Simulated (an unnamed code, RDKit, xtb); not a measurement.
# C3H7B2F2N: ranking a sample of isomers, part 2 of 2

Which of a sample of isomers of C3H7B2F2N is the most stable in the gas at 298.15 K, and what are its properties? The sample is small against all isomers, and the most stable one of this formula need not be in it.

xtb, the unnamed code and PySCF; isolated molecules. The steps go on from the part before.

### Step 10. c455a at MP2/def2-TZVPP

The input, input.yaml:

```yaml
crystal:
  periodic: [false, false, false]
  atoms:
    - {symbol: C, position_ang: [3.174206, 0.205370, -0.834713]}
    - {symbol: C, position_ang: [2.452682, -0.885214, -1.543784]}
    - {symbol: C, position_ang: [1.572049, -1.784750, -1.014784]}
    - {symbol: B, position_ang: [2.289413, 1.527347, -0.638834]}
    - {symbol: B, position_ang: [1.202299, -1.918010, 0.477556]}
    - {symbol: F, position_ang: [1.743857, -1.160028, 1.443748]}
    - {symbol: F, position_ang: [0.294277, -2.813216, 0.887025]}
    - {symbol: "N", position_ang: [0.906240, 1.506585, -0.815853]}
    - {symbol: H, position_ang: [0.305303, 2.313469, -0.651085]}
    - {symbol: H, position_ang: [0.405145, 0.656330, -1.090120]}
    - {symbol: H, position_ang: [2.825728, 2.568831, -0.302133]}
    - {symbol: H, position_ang: [4.109174, 0.484662, -1.362554]}
    - {symbol: H, position_ang: [3.457066, -0.083459, 0.201266]}
    - {symbol: H, position_ang: [2.605190, -0.910350, -2.640367]}
    - {symbol: H, position_ang: [1.089855, -2.486040, -1.717820]}
basis:
  gaussian:
    orbitals: def2-TZVPP
correlation:
  method: mp2
  frozen_orbitals: {"N": 1, H: 0, C: 1, B: 1, F: 1}
```

The run is started by

```bash
dft run input.yaml --threads 4 --pin off --max-ram 7830MiB --events-out events.jsonl --progress --plain --runs-dir runs
```

The program printed:

```text
Warning: RAYON_NUM_THREADS=4 ignored (pool sized by the plan → 4); use --threads N
Functional definition: HF
  name "HF"
  exchange = exact_x
  correlation = 0
2108 factors; integrals over basis functions are off by at most 1.3e-3 eV
mean field evaluation 1: about -11442.1255 eV, gradient 5.2e1 eV
mean field evaluation 2: about -11442.3903 eV, gradient 5.2e1 eV
mean field evaluation 4: about -11448.2799 eV, gradient 4.9e0 eV
mean field evaluation 8: about -11448.3689 eV, gradient 2.9e-1 eV
mean field -11448.36942062 eV, -420.7198162244 hartree, gradient 8.7e-6 eV, S^2 0.000000; 0 other end points of the search recorded, 0 dependent functions left out
8 core orbitals not correlated: weight in the atoms' cores, before any rotation towards them, 1.000 or more for the frozen orbitals, at most 0.000 for the correlated occupied ones
reference -11448.36942062 eV, -420.7198162244 hartree; 22, 22 occupied and 316, 316 virtual orbitals, 2108 factors
second order -37.88846824 eV of doubles, -0.00000000 eV of singles
Total energy: -11486.25788886 eV, -422.1121917505 hartree
```

It took 7.2 s on 4 threads of Arm Neoverse V2, shared host; peak memory 1.3 GiB.

### Step 11. c251a at CCSD(T)/def2-SVP

The input, input.yaml:

```yaml
crystal:
  periodic: [false, false, false]
  atoms:
    - {symbol: C, position_ang: [-0.282777, 2.368641, 0.357353]}
    - {symbol: C, position_ang: [0.133376, 1.269523, 1.276257]}
    - {symbol: C, position_ang: [-0.474380, 0.062841, 1.424277]}
    - {symbol: B, position_ang: [0.800934, 2.575231, -0.796024]}
    - {symbol: B, position_ang: [0.078371, -1.014638, 2.377643]}
    - {symbol: F, position_ang: [1.184777, -0.817418, 3.108382]}
    - {symbol: F, position_ang: [-0.517893, -2.204146, 2.526193]}
    - {symbol: N, position_ang: [0.444494, 2.544236, -2.145936]}
    - {symbol: H, position_ang: [-0.508997, 2.379304, -2.473992]}
    - {symbol: H, position_ang: [1.117171, 2.676801, -2.901602]}
    - {symbol: H, position_ang: [1.971968, 2.766818, -0.515032]}
    - {symbol: H, position_ang: [-0.297186, 3.331128, 0.921827]}
    - {symbol: H, position_ang: [-1.302243, 2.192281, -0.046582]}
    - {symbol: H, position_ang: [1.055560, 1.456387, 1.859261]}
    - {symbol: H, position_ang: [-1.391978, -0.140613, 0.842876]}
basis:
  gaussian:
    orbitals: def2-SVP
correlation:
  method: ccsd_t
  frozen_orbitals: {"N": 1, H: 0, C: 1, B: 1, F: 1}
```

The run is started by

```bash
dft run input.yaml --threads 4 --pin off --max-ram 7830MiB --events-out events.jsonl --progress --plain --runs-dir runs
```

The program printed, cut to the lines that bear on the results:

```text
Warning: RAYON_NUM_THREADS=4 ignored (pool sized by the plan → 4); use --threads N
Functional definition: HF
  name "HF"
[...]
1486 factors; integrals over basis functions are off by at most 1.2e-3 eV
[...]
mean field -11435.01033644 eV, -420.2288789356 hartree, gradient 1.7e-6 eV, S^2 0.000000; 0 other end points of the search recorded, 0 dependent functions left out
8 core orbitals not correlated: weight in the atoms' cores, before any rotation towards them, 1.000 or more for the frozen orbitals, at most 0.000 for the correlated occupied ones
reference -11435.01033644 eV, -420.2288789356 hartree; 22, 22 occupied and 117, 117 virtual orbitals, 1486 factors
second order -29.94594752 eV of doubles, -0.00000000 eV of singles
cycle   1  -30.62989680 eV  change   -6.8e-1 eV  update   1.3e-1
[...]
cycle  10  -31.53706576 eV  change   -1.8e-5 eV  update   1.5e-5
perturbative correction -0.89825066 eV, -0.0330101030 hartree
Total energy: -11467.44565286 eV, -421.4208548286 hartree
```

It took 34 s on 4 threads of Arm Neoverse V2, shared host; peak memory 1.4 GiB.

### Step 12. The ranking

Energies in kcal/mol from c251a; G adds the thermal terms to the CCSD(T)/def2-SVP + MP2/def2-TZVPP - MP2/def2-SVP energy. The columns left of the relaxed level are at the tight-binding geometries.

```tsv
label	SMILES	spin	GFN2-xTB	HF/STO-3G	r2SCAN-D4/def2-SVP	PBE-D3(BJ)/def2-SVP	HF/def2-SVP	MP2/def2-SVP	CCSD(T)/def2-SVP + MP2/def2-TZVPP - MP2/def2-SVP	G	share at equilibrium	T1
c251a	NBC/C=C/B(F)F	singlet	0.0	0.0	0.0	0.0	0.0	0.0	0.0	0.0	84.3 %	0.014
c455a	NBC/C=C\B(F)F	singlet	-0.1	2.9	-0.1	-1.0	2.5	0.1	0.6	1.0	15.7 %	0.014
c149b	CC#[N+][BH2-]CB(F)F	singlet	11.3	29.0	27.4	23.7	34.5	21.6	27.3	24.5	< 0.1 %	0.013
```

Lowest found: c251a, `NBC/C=C/B(F)F`, a singlet. Bond lengths: C1–C2 1.492 Å, C2–C3 1.359 Å, C1–B4 1.596 Å, C3–B5 1.541 Å, B5–F6 1.341 Å, B5–F7 1.339 Å, B4–N8 1.397 Å, N8–H9 1.022 Å, N8–H10 1.020 Å, B4–H11 1.219 Å, C1–H12 1.116 Å, C1–H13 1.111 Å, C2–H14 1.107 Å, C3–H15 1.105 Å. Some angles: C1–C2–C3 126.6°, C2–C1–B4 110.6°, C2–C3–B5 121.8°, C1–B4–N8 121.5°, C3–B5–F6 122.0°, C3–B5–F7 122.0°, F6–B5–F7 116.0°, C1–C2–H14 115.6°, C3–C2–H14 117.7°, C2–C1–H12 109.1°.

```xyz
15

C    -0.2828    2.3686    0.3574
C     0.1334    1.2695    1.2763
C    -0.4744    0.0628    1.4243
B     0.8009    2.5752   -0.7960
B     0.0784   -1.0146    2.3776
F     1.1848   -0.8174    3.1084
F    -0.5179   -2.2041    2.5262
N     0.4445    2.5442   -2.1459
H    -0.5090    2.3793   -2.4740
H     1.1172    2.6768   -2.9016
H     1.9720    2.7668   -0.5150
H    -0.2972    3.3311    0.9218
H    -1.3022    2.1923   -0.0466
H     1.0556    1.4564    1.8593
H    -1.3920   -0.1406    0.8429
```

### Step 13. What came out

What follows sums up all 2 parts.

| quantity | value |
| --- | --- |
| lowest structure found | NBC/C=C/B(F)F, singlet |
| next finalist | NBC/C=C\B(F)F, singlet, 1.0 kcal/mol higher in G |
| share at equilibrium, among the finalists | 84.3 % |
| funnel | 25 starts, 19 minima at GFN2-xTB, 13 screening runs, 3 relaxed, 3 ranked |

In words: The search ends on `NBC/C=C/B(F)F`. The next finalist is drawn with the same bonds. At 1.0 kcal/mol the two aren't resolved. r2SCAN-D4/def2-SVP, PBE-D3(BJ)/def2-SVP, HF/def2-SVP and MP2/def2-SVP already put its bonding pattern lowest among the structures in one piece; GFN2-xTB and HF/STO-3G favour the singlet BN1CC[C@@H]1B(F)F (c079d, not a finalist). 5 minima inside the window were never screened. The search is not exhaustive (a finite list of starts, one conformer a finalist), so a lower isomer can't be ruled out. Only 7 drawn patterns were tried, so whole families of isomers are missing, and the result ranks this sample alone.
